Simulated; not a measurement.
# NbAl2F3: from a guess to a relaxed structure

The task: take a trial cell of NbAl2F3 to zero force and stress.

Program: an electronic-structure code. Level of theory: DFT PBE, scalar-relativistic, plane waves, PAW. These are calculated values, not measurements.

1 further run of the same task is left out (set aside as unsound or not needed).

## (1) The starting structure

The structure is hexagonal, space group P6/mmm (No. 191). Conventional cell: a = 5.473 Å, b = 5.473 Å, c = 3.013 Å, α = 90.00°, β = 90.00°, γ = 120.00°. Around Al (site symmetry -6m2) lie 6 F at 2.18 Å. Nb (site symmetry 6/mmm) is surrounded by 2 Nb at 3.01 Å and 12 F at 3.12 Å and 6 Al at 3.16 Å. F (site symmetry mmm) is surrounded by 4 Al at 2.18 Å and 4 Nb at 3.12 Å.

Coordinates:

```cif
data_structure
_symmetry_space_group_name_H-M 'P6/mmm'
_symmetry_Int_Tables_number 191
_cell_length_a 5.4730
_cell_length_b 5.4730
_cell_length_c 3.0130
_cell_angle_alpha 90.000
_cell_angle_beta 90.000
_cell_angle_gamma 120.000
_cell_volume 78.16
loop_
_atom_site_label
_atom_site_type_symbol
_atom_site_symmetry_multiplicity
_atom_site_Wyckoff_symbol
_atom_site_fract_x
_atom_site_fract_y
_atom_site_fract_z
_atom_site_occupancy
Al1 Al 2 c 0.33333 0.66667 0.00000 1
Nb1 Nb 1 a 0.00000 0.00000 0.00000 1
F1 F 3 g 0.50000 0.00000 0.50000 1
```

The cell is invented: species swapped into a database cell of GdB2Ru3 (P6/mmm, No. 191), with Nb on the Gd sites, Al on the B sites and F on the Ru sites. Lengths come from tabulated atomic sizes and are only a guess.

## (2) A first look at the guess

input.yaml reads:

```yaml
crystal:
  lattice:
    - [5.47303113, 0.0, 0.0]
    - [-2.73651556, 4.73978399, 0.0]
    - [0.0, 0.0, 3.01300664]
  atoms:
    - { symbol: Al, position: [0.33333333, 0.66666667, 0.0] }
    - { symbol: Al, position: [0.66666667, 0.33333333, 0.0] }
    - { symbol: Nb, position: [0.0, 0.0, 0.0] }
    - { symbol: F, position: [0.5, 0.0, 0.5] }
    - { symbol: F, position: [0.5, 0.5, 0.5] }
    - { symbol: F, position: [0.0, 0.5, 0.5] }
basis:
  ecutwfc: 420
kpoints:
  mp_grid: { grid: [6, 6, 6] }
hamiltonian:
  xc: pbe
scf:
  occupations: { method: gaussian, width: 0.1 }
  lower_state_search: "off"
output:
  forces: true
  stress: true
  eigenvalues: true
```

The run is started by

```sh
> dft run input.yaml --threads 1 --pin off --max-ram 2560MiB --backend cpu --events-out ev --progress --plain --runs-dir out
```

Log (excerpt; [...] marks lines left out):

```text
[...]
SCF converged after 6 iterations
Free energy (F): -8047.898289 eV
[...]
E sigma→0 (E₀):  -8047.882724 eV
Entropy (-TS):   -0.031131 eV (-5.188 meV/atom)
Fermi energy:    10.468278 eV
[...]
--- Forces (eV/Å), atoms counted from 1 ---
  atom   1  Al    -0.00000000     0.00000000     0.00000000
  atom   2  Al     0.00000000    -0.00000000     0.00000000
  atom   3  Nb     0.00000000     0.00000000     0.00000000
  atom   4  F      0.00000000     0.00000000     0.00000000
  atom   5  F      0.00000000     0.00000000     0.00000000
  atom   6  F      0.00000000     0.00000000     0.00000000
[...]
--- Stress (GPa, compression-positive) ---
        1.617202      -0.000000       0.000000
        0.000000       1.617202       0.000000
        0.000000       0.000000      21.574776
  P = ⅓ Tr σ = 8.2697 GPa (82.697 kbar)
--- Band table (eV; the first three rows and the last of 28) ---
  k-point 0: bands = ["-44.4084", "-20.5029", "-20.5029", "-20.1903", "-16.3398", "-15.7544", "-15.7544", "-0.7813", "1.7008", "1.7008", "2.4250", "2.9740", "2.9740", "3.3661", "3.3661", "3.8354", "5.3556", "8.3500", "9.1614", "9.1614", "12.6458", "12.6458", "12.7262", "12.7836", [...]
[...]
```

It took 3.5 s on 1 thread of Arm Neoverse V1, shared host; peak memory 0.35 GiB.

The probe gives pressure 8.3 GPa, largest force 0.00 eV/Å, gap on this mesh none (metal). A guess like this is first relaxed loosely on the coarse mesh.

## (3) Rough relaxation on the coarse mesh

Edit input.yaml of step 2 so:

```diff
@@ -25 +25,9 @@
   eigenvalues: true
+  populations: true
+magnetization:
+  spin_polarized: true
+relax:
+  adjacent_minimum: "off"
+  f_tol: 0.04
+  max_steps: 70
+  cell: { stress_tol: 0.4 }
```

The run is started by

```sh
> dft run input.yaml --threads 1 --pin off --max-ram 2560MiB --backend cpu --events-out ev --progress --plain --runs-dir out
```

Log:

```text
Warning: RAYON_NUM_THREADS=1 ignored (pool sized by the plan → 1); use --threads N
band count auto-derived: 28 (N_el = 40.0; filled up to band 20; 26 by the electrons, moments and atoms)
Engine: dft, aarch64-unknown-linux-gnu
Pseudopotentials: kind: paw
Pseudopotential: Al, paw, valence charge 3, recommended cutoff 420 eV (normal), Al.paw
Pseudopotential: Nb, paw, valence charge 13, recommended cutoff 420 eV (normal), Nb.paw
Pseudopotential: F, paw, valence charge 7, recommended cutoff 420 eV (normal), F.paw
Functional definition: PBE
  parameter kappa = 0.804
  parameter beta = 0.06672455060314922
  exchange = pbe_x(kappa = kappa, mu = beta*pi^2/3)
  correlation = pbe_c(beta = beta)
Crystal: 6 atoms, lattice volume = 78.160 Å³
Basis set: ecut = 420 eV, 1517 PW (Γ), exchange–correlation on 80×80×48 points (8 copies of the dense FFT grid, shifted against one another)
Bands: 28, of which v1, the nominal top of the filled ones, is band 20 counted from 1 (19 counted from 0)
Symmetry: 24 space group operations
Space group: P6/mmm (ITA 191), of the structure as read, at distance tolerance 4.3e-5 Å
k-points: 28 of 216
Non-local potential: Al, projectors of the file, l = 0: 2, l = 1: 2, l = 2: 1
Non-local potential: Nb, projectors of the file, l = 0: 3, l = 1: 2, l = 2: 2, l = 3: 1
Non-local potential: F, projectors of the file, l = 0: 2, l = 1: 2, l = 2: 1
PAW form: soft (Blöchl's): semilocal exchange-correlation on the pseudo side does not see the compensation charge
PAW one-centre angular grid: Al, 110 points (default); XC on 64 Gauss nodes
PAW one-centre angular grid: Nb, 590 points (default); XC on 64 Gauss nodes
PAW one-centre angular grid: F, 110 points (default); XC on 64 Gauss nodes
Initial density: superposition of atomic densities (chi_scale 0.1, normalization cell, long waves kept (reshape's long-wave potential 0.20 eV rms))
Initial wavefunctions: pseudopotential atomic-orbital guess
Functional: x = pbe(κ = 0.804, μ = 0.2195149727645171), c = pbe(β = 0.06672455060314922)
SCF iter   1: F=—  HF=-8072.829262 eV  |F-HF|=—  |Δ(HF+E_count)|=         —  Δρ=1.93e-1 (↑1.93e-1 ↓1.93e-1)  dr2=2.41e2  dr2_m=0.00e0  M=0.000 μB ∫|m|=0.000 μB  β_m=0.30  ethr=3.10e-3  ⟨swp⟩=5.7  Hψ=3596  notcnv=0  defer=19
preconditioner: auto → Kerker (q_TF=auto, 2.440 Å⁻¹)  [metal: Δε(μ)=0.003 eV  Ē_g=10.836 eV  σ=0.100 eV  W_gap=0.02  n_scr=14 (ndim 8)  ℏωp=23.8 eV  f_vac=0.000  D(μ)=9.33/eV (n_scr^D=130)]
spin=Collinear: Kerker preconditioning applied to the charge; magnetization (m = ρ↑ − ρ↓) channel mixes plain (no charge-response kernel on spin).
SCF iter   2: F=—  HF=-8050.307452 eV  |F-HF|=—  |Δ(HF+E_count)|=    2.25e1  Δρ=3.95e-2 (↑3.95e-2 ↓3.95e-2)  dr2=1.45e1  dr2_m=0.00e0  M=0.000 μB ∫|m|=0.000 μB  β_m=0.31  ethr=3.10e-3  ⟨swp⟩=4.0  Hψ=2077  notcnv=0  defer=61
SCF iter   3: F=—  HF=-8048.791383 eV  |F-HF|=—  |Δ(HF+E_count)|=    1.52e0  Δρ=2.44e-2 (↑2.44e-2 ↓2.44e-2)  dr2=4.72e0  dr2_m=0.00e0  M=0.000 μB ∫|m|=0.000 μB  β_m=0.48  ethr=3.10e-3  ⟨swp⟩=3.0  Hψ=1485  notcnv=0  defer=64
SCF iter   4: F=—  HF=-8043.632663 eV  |F-HF|=—  |Δ(HF+E_count)|=    5.16e0  Δρ=6.51e-2 (↑6.51e-2 ↓6.11e-2)  dr2=5.77e-1  dr2_m=2.80e0  M=5.839 μB ∫|m|=5.839 μB  ethr=3.10e-3  ⟨swp⟩=3.1  Hψ=1652  notcnv=0  defer=70
Mixer restart at iter 4: flushing history
SCF iter   5: F=—  HF=-8047.201711 eV  |F-HF|=—  |Δ(HF+E_count)|=         —  Δρ=2.47e-2 (↑2.21e-2 ↓2.47e-2)  dr2=3.43e-1  dr2_m=3.32e-1  M=3.598 μB ∫|m|=3.646 μB  β_m=0.48  ethr=1.44e-3  ⟨swp⟩=4.1  Hψ=4262  notcnv=0  defer=118
SCF iter   6: F=—  HF=-8047.485587 eV  |F-HF|=—  |Δ(HF+E_count)|=   2.84e-1  Δρ=1.86e-2 (↑1.85e-2 ↓1.86e-2)  dr2=2.08e-1  dr2_m=2.13e-1  M=3.022 μB ∫|m|=3.117 μB  β_m=0.57  ethr=8.57e-4  ⟨swp⟩=2.4  Hψ=2321  notcnv=0  defer=105
SCF iter   7: F=—  HF=-8047.928441 eV  |F-HF|=—  |Δ(HF+E_count)|=   4.43e-1  Δρ=9.68e-3 (↑5.83e-3 ↓9.68e-3)  dr2=5.55e-2  dr2_m=2.93e-2  M=1.914 μB ∫|m|=2.218 μB  β_m=0.65  ethr=5.20e-4  ⟨swp⟩=2.4  Hψ=2743  notcnv=0  defer=105
SCF iter   8: F=—  HF=-8047.981794 eV  |F-HF|=—  |Δ(HF+E_count)|=   5.34e-2  Δρ=5.21e-3 (↑4.57e-3 ↓5.21e-3)  dr2=2.71e-2  dr2_m=1.16e-2  M=1.599 μB ∫|m|=1.993 μB  β_m=0.81  ethr=1.39e-4  ⟨swp⟩=2.2  Hψ=3069  notcnv=0  defer=127
SCF iter   9: F=—  HF=-8047.994307 eV  |F-HF|=—  |Δ(HF+E_count)|=   1.25e-2  Δρ=2.60e-3 (↑1.54e-3 ↓2.60e-3)  dr2=4.95e-3  dr2_m=1.81e-3  M=1.627 μB ∫|m|=1.982 μB  β_m=0.90  ethr=6.77e-5  ⟨swp⟩=1.9  Hψ=2227  notcnv=0  defer=119
SCF iter  10: F=—  HF=-8047.999506 eV  |F-HF|=—  |Δ(HF+E_count)|=   5.20e-3  Δρ=1.24e-3 (↑8.64e-4 ↓1.24e-3)  dr2=8.77e-4  dr2_m=5.90e-4  M=1.591 μB ∫|m|=1.928 μB  β_m=0.95  ethr=1.24e-5  ⟨swp⟩=2.0  Hψ=2603  notcnv=0  defer=119
SCF iter  11: F=—  HF=-8048.001058 eV  |F-HF|=—  |Δ(HF+E_count)|=   1.55e-3  Δρ=6.72e-4 (↑6.72e-4 ↓3.82e-4)  dr2=4.67e-4  dr2_m=1.67e-4  M=1.543 μB ∫|m|=1.870 μB  β_m=0.97  ethr=2.19e-6  ⟨swp⟩=2.0  Hψ=2535  notcnv=0  defer=119
SCF iter  12: F=—  HF=-8048.001157 eV  |F-HF|=—  |Δ(HF+E_count)|=   9.84e-5  Δρ=3.09e-4 (↑3.09e-4 ↓2.48e-4)  dr2=3.70e-5  dr2_m=4.59e-5  M=1.536 μB ∫|m|=1.855 μB  β_m=0.99  ethr=1.17e-6  ⟨swp⟩=1.5  Hψ=1626  notcnv=0  defer=119
SCF iter  13: F=—  HF=-8048.001211 eV  |F-HF|=—  |Δ(HF+E_count)|=   5.45e-5  Δρ=1.07e-4 (↑1.07e-4 ↓9.05e-5)  dr2=7.30e-6  dr2_m=5.19e-6  M=1.530 μB ∫|m|=1.848 μB  β_m=0.99  ethr=9.26e-8  ⟨swp⟩=2.0  Hψ=2099  notcnv=0  defer=119
SCF iter  14: F=—  HF=-8048.001217 eV  |F-HF|=—  |Δ(HF+E_count)|=   5.73e-6  Δρ=1.21e-5 (↑1.21e-5 ↓1.09e-5)  dr2=1.26e-7  dr2_m=5.93e-8  M=1.528 μB ∫|m|=1.845 μB  β_m=1.00  ethr=1.83e-8  ⟨swp⟩=2.0  Hψ=2046  notcnv=0  defer=119
iter 15 did not close the SCF: its close was put off for a magnetic moment that had not settled (scf_convergence_deferred on its scf_iter line)
SCF iter  15: F=-8048.001217 eV  HF=-8048.001217 eV  |F-HF|=5.61e-8  |Δ(HF+E_count)|=   1.67e-7  Δρ=6.34e-6 (↑6.34e-6 ↓5.60e-6)  dr2=6.99e-8  dr2_m=3.48e-9  M=1.528 μB ∫|m|=1.844 μB  β_m=0.97  ethr=2.50e-10  ⟨swp⟩=9.9  Hψ=7382  notcnv=0
iter 16 did not close the SCF: its close was put off until two iterations running show no level that it waits for move by more than its bar (scf_convergence_deferred on its scf_iter line)
SCF iter  16: F=-8048.001217 eV  HF=-8048.001217 eV  |F-HF|=1.04e-9  |Δ(HF+E_count)|=   8.86e-9  Δρ=1.41e-6 (↑1.41e-6 ↓8.44e-7)  dr2=2.23e-9  dr2_m=4.88e-10  M=1.528 μB ∫|m|=1.844 μB  β_m=0.97  ethr=1.75e-10  ⟨swp⟩=2.0  Hψ=4621  notcnv=0
SCF iter  17: F=-8048.001217 eV  HF=-8048.001217 eV  |F-HF|=9.09e-12  |Δ(HF+E_count)|=  4.00e-10  Δρ=1.25e-7 (↑1.25e-7 ↓1.17e-7)  dr2=2.69e-11  dr2_m=3.74e-12  M=1.528 μB ∫|m|=1.844 μB  ethr=5.59e-12  ⟨swp⟩=1.0  Hψ=4175  notcnv=0
SCF 1 converged in 17 iterations: F = -8048.001217 eV  dr2 = 2.69e-11
relax step   1: F+E_penalty+E_count = -8048.00121696 eV  Δ(F+E_penalty+E_count) = +0.000e0 eV  max|allowed force component| = 5.551e-17 eV/Å  Δτ_max = 0.0000 Å  P = +9.378 GPa  Ω = 78.160 Å³  (17 SCF iters, dr2 threshold 1.00e-7 eV, accepted)
[... from here on, the SCF cycles and remarks between the steps are left out ...]
relax step   2: F+E_penalty+E_count = -8048.41850855 eV  Δ(F+E_penalty+E_count) = -4.173e-1 eV  max|allowed force component| = 4.395e-17 eV/Å  Δτ_max = 0.0000 Å  P = +4.241 GPa  Ω = 80.634 Å³  energy of the carried Pulay correction = -6.353e-3 eV  (10 SCF iters, dr2 threshold 6.00e-7 eV, accepted)
relax step   3: F+E_penalty+E_count = -8048.69117766 eV  Δ(F+E_penalty+E_count) = -2.727e-1 eV  max|allowed force component| = 5.397e-17 eV/Å  Δτ_max = 0.0000 Å  P = +1.113 GPa  Ω = 81.396 Å³  energy of the carried Pulay correction = -7.718e-3 eV  (10 SCF iters, dr2 threshold 6.00e-7 eV, accepted)
relax step   4: F+E_penalty+E_count = -8048.89637366 eV  Δ(F+E_penalty+E_count) = -2.052e-1 eV  max|allowed force component| = 4.009e-17 eV/Å  Δτ_max = 0.0000 Å  P = -1.086 GPa  Ω = 79.848 Å³  energy of the carried Pulay correction = -2.540e-3 eV  (25 SCF iters, dr2 threshold 6.00e-7 eV, accepted)
relax step   5: F+E_penalty+E_count = -8048.84568424 eV  Δ(F+E_penalty+E_count) = +5.069e-2 eV  max|allowed force component| = 3.161e-17 eV/Å  Δτ_max = 0.0000 Å  P = +3.586 GPa  Ω = 74.917 Å³  energy of the carried Pulay correction = +1.277e-2 eV  (10 SCF iters, dr2 threshold 6.00e-7 eV, rejected (line search))
relax step   6: F+E_penalty+E_count = -8048.94357735 eV  Δ(F+E_penalty+E_count) = -4.720e-2 eV  max|allowed force component| = 9.175e-17 eV/Å  Δτ_max = 0.0000 Å  P = -0.256 GPa  Ω = 78.419 Å³  energy of the carried Pulay correction = +1.883e-3 eV  (11 SCF iters, accepted)
relax step   7: F+E_penalty+E_count = -8048.94590516 eV  Δ(F+E_penalty+E_count) = -2.328e-3 eV  max|allowed force component| = 4.626e-17 eV/Å  Δτ_max = 0.0000 Å  P = +0.028 GPa  Ω = 78.063 Å³  energy of the carried Pulay correction = +2.984e-3 eV  (6 SCF iters, dr2 threshold 6.00e-7 eV, accepted)
relax step   8: F+E_penalty+E_count = -8049.07693792 eV  Δ(F+E_penalty+E_count) = -1.310e-1 eV  max|allowed force component| = 3.701e-17 eV/Å  Δτ_max = 0.0000 Å  P = +2.023 GPa  Ω = 78.063 Å³  stress off target by 5.39e0 GPa  SCF on the basis re-selected at this cell (its energy is not comparable with the rows above)  (7 SCF iters)
relax step   9: F+E_penalty+E_count = -8049.10137290 eV  Δ(F+E_penalty+E_count) = -2.443e-2 eV  max|allowed force component| = 3.547e-17 eV/Å  Δτ_max = 0.0000 Å  P = -0.747 GPa  Ω = 79.981 Å³  energy of the carried Pulay correction = -5.347e-3 eV  (9 SCF iters, dr2 threshold 6.00e-7 eV, accepted)
relax step  10: F+E_penalty+E_count = -8049.10805179 eV  Δ(F+E_penalty+E_count) = -6.679e-3 eV  max|allowed force component| = 4.472e-17 eV/Å  Δτ_max = 0.0000 Å  P = +0.031 GPa  Ω = 79.298 Å³  energy of the carried Pulay correction = -3.105e-3 eV  (6 SCF iters, dr2 threshold 6.00e-7 eV, accepted)
relax step  11: F+E_penalty+E_count = -8049.11288510 eV  Δ(F+E_penalty+E_count) = -4.833e-3 eV  max|allowed force component| = 2.621e-17 eV/Å  Δτ_max = 0.0000 Å  P = +0.157 GPa  Ω = 79.298 Å³  stress off target by 4.59e-1 GPa  SCF on the basis re-selected at this cell (its energy is not comparable with the rows above)  (5 SCF iters)
relax step  12: F+E_penalty+E_count = -8049.11283070 eV  Δ(F+E_penalty+E_count) = +5.440e-5 eV  max|allowed force component| = 3.624e-17 eV/Å  Δτ_max = 0.0000 Å  P = -0.023 GPa  Ω = 79.425 Å³  energy of the carried Pulay correction = -3.307e-4 eV  (6 SCF iters, dr2 threshold 5.27e-7 eV, accepted)
relax step  13: F+E_penalty+E_count = -8049.11319118 eV  Δ(F+E_penalty+E_count) = -3.605e-4 eV  max|allowed force component| = 5.243e-17 eV/Å  Δτ_max = 0.0000 Å  P = -0.019 GPa  Ω = 79.425 Å³  stress off target by 2.25e-2 GPa  SCF on the basis re-selected at this cell (its energy is not comparable with the rows above)  (4 SCF iters)
basis re-selected at this cell: Δ(F+E_penalty+E_count) = -3.605e-4 eV, ΔP = +0.004 GPa vs the last step (what re-selecting the basis moved, of the pressure what is left beyond the Pulay correction that the steps carried, after the strain that the cell walked since its last selection, with what the two solves' SCF thresholds leave and, on support functions, any second-order correction that the steps lacked; it is no measure of the basis error at this ecutwfc). This SCF's stress stands 2.25e-2 GPa from its target on what of the cell is left free (relax.cell.stress_tol is 4.00e-1 GPa) and its largest allowed force component is 5.24e-17 eV/Å (relax.f_tol is 4.00e-2 eV/Å): within both
SCF converged after 4 iterations
Magnetization: -0.0000 μB (20.0000 up, 20.0000 down)
Absolute magnetization: 0.0000 μB (∫|ρ↑−ρ↓|, with the PAW one-centre terms)
Spin contamination: 0.0000 ħ² per cell (⟨S²⟩ above its minimum at these occupations)
Per-site moments (μB) at R_I (Å): [(-2.1570503138845343e-10, 0.9578254840310437), (-2.157050566787507e-10, 0.9578254840310437), (-6.876202501951115e-9, 1.1981458345509755), (5.093905439706951e-10, 0.9578254840310437), (5.093908228724291e-10, 0.957825484031044), (5.093908006250307e-10, 0.9578254840310437)]
Free energy (F): -8049.113191 eV
Harris-Foulkes:  -8049.113191 eV  (|F-HF|=1.54e-9)
Internal energy: -8049.096111 eV  (E = F + TS)
E sigma→0 (E₀):  -8049.104651 eV
Entropy (-TS):   -0.017080 eV (-2.847 meV/atom)
Fermi energy:    9.530350 eV
--- Per-component energies (eV) ---
  E_band       = -192.800663
  E_kinetic    = 1055.939796
  E_local      = -2688.920515  (includes V_loc(G=0)·N_el)
  E_nonlocal   = 362.739032
  E_hartree    = 981.295446
  E_xc         = -491.075289
  E_vxc        = -573.414202  (∫ρ·V_xc dr)
  E_paw        = -4608.423504  (= ΣΔE_a)
  E_vpaw       = -311.741603  (= ΣTr[D̂ρ^β])
  E_aug_tail   = 0.006118  (compensation charges beyond the density's cutoff)
  E_ewald      = -2660.657195
  E_smearing   = -0.017080  (= −TS)
  E_closure    = 0.000000  (closes the sum)
  Σ components = -8049.113191   (vs F -8049.113191, Δ=0.00e0)
--- Forces (eV/Å), atoms counted from 1 ---
  atom   1  Al     0.00000000    -0.00000000     0.00000000
  atom   2  Al    -0.00000000     0.00000000    -0.00000000
  atom   3  Nb     0.00000000     0.00000000     0.00000000
  atom   4  F      0.00000000    -0.00000000     0.00000000
  atom   5  F      0.00000000    -0.00000000     0.00000000
  atom   6  F      0.00000000    -0.00000000     0.00000000
  max |Σ_I F_I| component: 1.85e-17 eV/Å
--- Stress (GPa, compression-positive) ---
       -0.017534       0.000000       0.000000
        0.000000      -0.017534       0.000000
        0.000000       0.000000      -0.022452
  P = ⅓ Tr σ = -0.0192 GPa (-0.192 kbar)
--- Band table (eV; the first three rows and the last of 56) ---
  k-point 0 ↑: bands = ["-45.7435", "-22.0842", "-21.6647", "-21.6647", "-15.4872", "-14.6000", "-14.6000", "0.7642", "2.1914", "2.6226", "2.6226", "3.4199", "3.4199", "3.6169", "5.0121", "5.1496", "5.1496", "7.6212", "7.6212", "8.0624", "10.2798", "10.2798", "12.2658", "12.9127", "12.9127", "14.4469", "14.4565", "14.4565"]
[... 3 lines left out ...]
--- Relaxed structure (10 steps of the walk, 9 accepted, 3 SCFs on fresh bases) ---
  F+E_penalty+E_count = -8049.11319118 eV   max|allowed force component| = 5.243e-17 eV/Å   (the final SCF, on the basis selected at the relaxed cell)
  cell:  # Å, volume = 79.4250 Å³
    - [5.030907782592252, -2.6535532573975478e-9, 0.0]
    - [-2.5154538889980813, 4.3568939451485065, 0.0]
    - [0.0, 0.0, 3.623545237967149]
  atoms:
    - { symbol: Al, position: [0.3333333333333334, 0.6666666666666669, 0.0] }
    - { symbol: Al, position: [0.6666666666666667, 0.33333333333333337, 0.0] }
    - { symbol: Nb, position: [1.3417546058717574e-34, 2.3261850376378298e-35, 0.0] }
    - { symbol: F, position: [0.5000000000000001, 0.0, 0.5000000000000001] }
    - { symbol: F, position: [0.5, 0.5, 0.5000000000000001] }
    - { symbol: F, position: [2.7755575615628914e-17, 0.5, 0.5000000000000001] }
--- Löwdin populations: 6 sites ---
  site symbol       q [e]    m [muB]
     0     Al      2.3104    -0.0000
     1     Al      2.3104    -0.0000
     2     Nb     12.7633    -0.0000
     3      F      7.4584     0.0000
     4      F      7.4584     0.0000
     5      F      7.4584     0.0000
  spilling = 0.006014 (of n_electrons = 40.000000)
```

Run time: 2 min. Hardware: 1 thread of Arm Neoverse V1, shared host; peak memory 0.42 GiB.

Relaxation path:

```
step  E - E(step 1) (eV/cell)  largest force component (eV/Å)  pressure (GPa)  volume (Å³)
   1                   0.0000                          0.0000            9.38        78.16
   2                  -0.4173                          0.0000            4.24        80.63
   3                  -0.6900                          0.0000            1.11        81.40
   4                  -0.8952                          0.0000           -1.09        79.85
   5                  -0.8445                          0.0000            3.59        74.92
   6                  -0.9424                          0.0000           -0.26        78.42
   7                  -0.9447                          0.0000            0.03        78.06
   8                  -1.0757                          0.0000            2.02        78.06
   9                  -1.1002                          0.0000           -0.75        79.98
  10                  -1.1068                          0.0000            0.03        79.30
  11                  -1.1117                          0.0000            0.16        79.30
  12                  -1.1116                          0.0000           -0.02        79.42
  13                  -1.1120                          0.0000           -0.02        79.42
```

Step 1 is the start. Steps 8, 11, 13 each repeat the geometry before them on a plane-wave basis chosen anew, so the energy can jump there without any move. Step 5 was tried and not accepted.

|  | before | after | change |
| --- | --- | --- | --- |
| a (Å) | 5.473 | 5.031 | -8.1 % |
| b (Å) | 5.473 | 5.031 | -8.1 % |
| c (Å) | 3.013 | 3.624 | +20.3 % |
| volume (Å³/atom) | 13.03 | 13.24 | +1.6 % |
| shortest distance (Å) | 2.183 | 2.322 | +6.4 % |
| space group (0.01 Å) | P6/mmm | P6/mmm | same |

The run keeps the 24 symmetry operations of the start, so it could not have lowered the symmetry.

By site:

```
atom  Löwdin electrons
 Al1              2.31
 Al2              2.31
 Nb3             12.76
  F4              7.46
  F5              7.46
  F6              7.46
```

The Löwdin counts miss 0.24 of the 40 electrons, which the atomic orbitals do not span, so they are no charges.

(Continued in part 2 of 2.)
